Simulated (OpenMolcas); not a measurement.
**Br: a chain of runs**

We compute a series of 9 runs (ROHF/cc-pVDZ, CASSCF(7,4)/cc-pVDZ, CASPT2(7,4)/cc-pVDZ, CASPT2[IPEA 0](7,4)/cc-pVDZ, SC-NEVPT2(7,4)/cc-pVDZ, PC-NEVPT2(7,4)/cc-pVDZ, MC-PDFT[tPBE](7,4)/cc-pVDZ, MC-PDFT[ftPBE](7,4)/cc-pVDZ, and more) of Br. 

The calculation is run with OpenMolcas 26.06.

## (1) A single-point energy at ROHF/cc-pVDZ (run 1)

File step1.input:

```
&GATEWAY
BasLib = $CurrDir
Coord
1
bohr
Br     0.00000000     0.00000000     0.00000000
Basis = cc-pVDZ
Group = NoSym
&SEWARD
&SCF
UHF
Spin = 2
PrOrbitals = 1 2
&RASSCF
FileOrb = $Project.UnaOrb
Spin = 2
Nactel = 1 0 0
Inactive = 17
Ras2 = 1
OutOrbitals = Canonical
OrbListing = Few
```

The basis set cc-pVDZ is read from a file made from the Basis Set Exchange's data (not shown).

On the command line:

```bash
$ export MOLCAS_MEM=1860
$ pymolcas step1.input > step1.log
```

The log of the run:

```text
--- Start Module: gateway ---
[...]
--- Stop Module: gateway /rc=_RC_ALL_IS_WELL_ ---
[...]
      Basis functions           27
[...]
--- Start Module: scf ---
[...]
       Convergence after   8 Iterations
[...]
::    Total SCF energy                              -2572.3683740441
[...]
      Total spin, S                                     0.5027940077
[...]
--- Stop Module: scf /rc=_RC_ALL_IS_WELL_ ---
--- Start Module: rasscf ---
[...]
      Number of active orbitals                  1
[...]
      Spin quantum number                      0.5
[...]
      Active orbitals                            1
[...]
      Number of CSFs                             1
[...]
      Number of root(s) required                 1
[...]
      Convergence after  6 iterations
[...]
      printout of CI-coefficients larger than  0.05 for root  1
      energy=   -2572.364909
      conf/sym  1     Coeff  Weight
             1  u   1.00000 1.00000
      Natural orbitals and occupation numbers for root  1
      sym 1:   1.000000
      ************************************************************************************************************************
      *                                                    Final results                                                     *
[...]
::    RASSCF root number  1 Total energy:  -2572.36490937
[...]
      Total electronic charge=   35.000000
      Total            charge=   -0.000000
[...]
      Dipole Moment (debye):
      Origin of the operator (angstrom)=    0.0000    0.0000    0.0000
                   X= -2.3748E-14               Y=  8.7251E-15               Z= -3.0998E-14           Total=  4.0013E-14
      Quadrupole Moment (debye*angstrom):
[...]
--- Stop Module: rasscf /rc=_RC_ALL_IS_WELL_ ---
[...]
```

Wall time 1.6 s (1 thread of Intel Xeon 6975P-C (Granite Rapids), shared host); peak memory 0.37 GiB.

## (2) The Br atom: a single-point energy at CASSCF(7,4)/cc-pVDZ (run 2)

File step2.input:

```
* Br CASSCF
>>> EXPORT MOLCAS_PRINT=2

&GATEWAY
 BasLib=$CurrDir
 Coord
 1
 bohr
 Br     0.00000000     0.00000000     0.00000000
 Basis=cc-pVDZ
 Group=NoSym

&SEWARD

&RASSCF
 FileOrb=$CurrDir/step1.RasOrb
 Spin=2
 Nactel=7 0 0
 Inactive=14
 Ras2=4
 OrbListing=Few
 OrbAppear=Compact
```

The basis set cc-pVDZ is read from a file made from the Basis Set Exchange's data (not shown).

Run the same way, it converges to -2572.36491 Eh (log not shown).

Runs 3 to 5 aren't shown in full; the table further down has their settings and results.

## (3) The Br atom: the energy at PC-NEVPT2(7,4)/cc-pVDZ (run 6)

File step6.input:

```
* Br NEVPT2
>>> EXPORT MOLCAS_PRINT=2
&GATEWAY
BasLib=$CurrDir
Coord
1
bohr
Br     0.00000000     0.00000000     0.00000000
Basis=cc-pVDZ
Group=NoSym
&SEWARD
&RASSCF
FileOrb=$CurrDir/step2.RasOrb
Spin=2
Nactel=7 0 0
Inactive=14
Ras2=4
OrbListing=Few
OrbAppear=Compact
&CASPT2
PC-NEVPT2
Frozen=9
```

The basis set cc-pVDZ is read from a file made from the Basis Set Exchange's data (not shown).

On the command line:

```bash
$ export MOLCAS_MEM=1860
$ pymolcas step6.input > step6.log
```

The log of the run:

```text
--- Start Module: gateway ---
[...]
--- Stop Module: gateway /rc=_RC_ALL_IS_WELL_ ---
[...]
      Basis functions           27
[...]
--- Start Module: rasscf ---
[...]
      Number of active orbitals                  4
[...]
      Spin quantum number                      0.5
[...]
      Active orbitals                            4
[...]
      Number of CSFs                             4
[...]
      Number of root(s) required                 1
[...]
      Convergence after  4 iterations
[...]
      printout of CI-coefficients larger than  0.05 for root  1
      energy=   -2572.364909
      conf/sym  1111     Coeff  Weight
             1  222u   1.00000 1.00000
      Natural orbitals and occupation numbers for root  1
      sym 1:   2.000000   2.000000   2.000000   1.000000
      ************************************************************************************************************************
      *                                                    Final results                                                     *
[...]
::    RASSCF root number  1 Total energy:  -2572.36490937
[...]
      Total electronic charge=   35.000000
      Total            charge=   -0.000000
[...]
      Dipole Moment (debye):
      Origin of the operator (angstrom)=    0.0000    0.0000    0.0000
                   X= -2.3748E-14               Y=  8.7250E-15               Z= -3.0998E-14           Total=  4.0012E-14
      Quadrupole Moment (debye*angstrom):
[...]
--- Stop Module: rasscf /rc=_RC_ALL_IS_WELL_ ---
--- Start Module: caspt2 ---
[...]
      E2 (Variational):          -0.0978352653
[...]
      E2 (Variational):          -0.0972840934
      Total energy:           -2572.4621934679
[...]
      Reference weight:           0.96722
[...]
::    PC-NEVPT2 Root  1     Total energy:  -2572.46274464
[...]
--- Stop Module: caspt2 /rc=_RC_ALL_IS_WELL_ ---
[...]
```

Run time: 1.3 s. Hardware: 1 thread of Intel Xeon 6975P-C (Granite Rapids), shared host; peak memory 0.37 GiB.

Runs 7 to 8 aren't shown in full; the table further down has their settings and results.

## (4) The Br atom: a single-point energy at MRCI(7,4)/cc-pVDZ (run 9)

File step9.input:

```
&GATEWAY
  BasLib=$CurrDir
  Coord
  1
  bohr
  Br     0.00000000     0.00000000     0.00000000
  Basis=cc-pVDZ
  Group=NoSym

&SEWARD

&RASSCF
  FileOrb=$CurrDir/step2.RasOrb
  Spin=2
  Nactel=7 0 0
  Inactive=14
  Ras2=4
  OrbListing=Few
  OrbAppear=Compact

&MOTRA
  LumOrb
  Frozen=9

&GUGA
  Electrons=17
  Spin=2
  Inactive=5
  Active=4
  CIAll=1

&MRCI
  SDCI
```

The basis set cc-pVDZ is read from a file made from the Basis Set Exchange's data (not shown).

Run the same way, it converges to -2572.48245 Eh (log not shown).

## (5) The series

| run | level | active rule | inactive | energy (Eh) | dipole moment (D) of the reference | wall time |
| --- | --- | --- | --- | --- | --- | --- |
| 1 | ROHF/cc-pVDZ | – | – | -2572.364909 | 0.00 | 1.6 s |
| 2 | CASSCF(7,4)/cc-pVDZ | full valence | 14 | -2572.364909 | 0.00 | 1.2 s |
| 3 | CASPT2(7,4)/cc-pVDZ | full valence | 14 | -2572.474030 | 0.00 | 1.3 s |
| 4 | CASPT2[IPEA 0](7,4)/cc-pVDZ | full valence | 14 | -2572.477465 | 0.00 | 1.5 s |
| 5 | SC-NEVPT2(7,4)/cc-pVDZ | full valence | 14 | -2572.462193 | 0.00 | 1.5 s |
| 6 | PC-NEVPT2(7,4)/cc-pVDZ | full valence | 14 | -2572.462745 | 0.00 | 1.3 s |
| 7 | MC-PDFT[tPBE](7,4)/cc-pVDZ | full valence | 14 | -2573.682298 | 0.00 | 1.5 s |
| 8 | MC-PDFT[ftPBE](7,4)/cc-pVDZ | full valence | 14 | -2573.989293 | 0.00 | 1.4 s |
| 9 | MRCI(7,4)/cc-pVDZ | full valence | 14 | -2572.482449 | 0.00 | 1.5 s |

## (6) Results

| quantity | value |
| --- | --- |
| Br atom, run 9: total energy | -2572.48245 Eh |
| Br atom, run 9: dipole moment (CASSCF density) | 0.00 D |

Below the ROHF energy at the same shape and in the same basis (cc-pVDZ): CASSCF(7,4) +0.0 mEh; CASPT2(7,4) -109.1 mEh; CASPT2[IPEA 0](7,4) -112.6 mEh; SC-NEVPT2(7,4) -97.3 mEh; PC-NEVPT2(7,4) -97.8 mEh; MRCI(7,4) -117.5 mEh. Active-space methods hold only the correlation inside their space unless a perturbation or CI step follows. All runs together took 13 s, the longest 1.6 s.
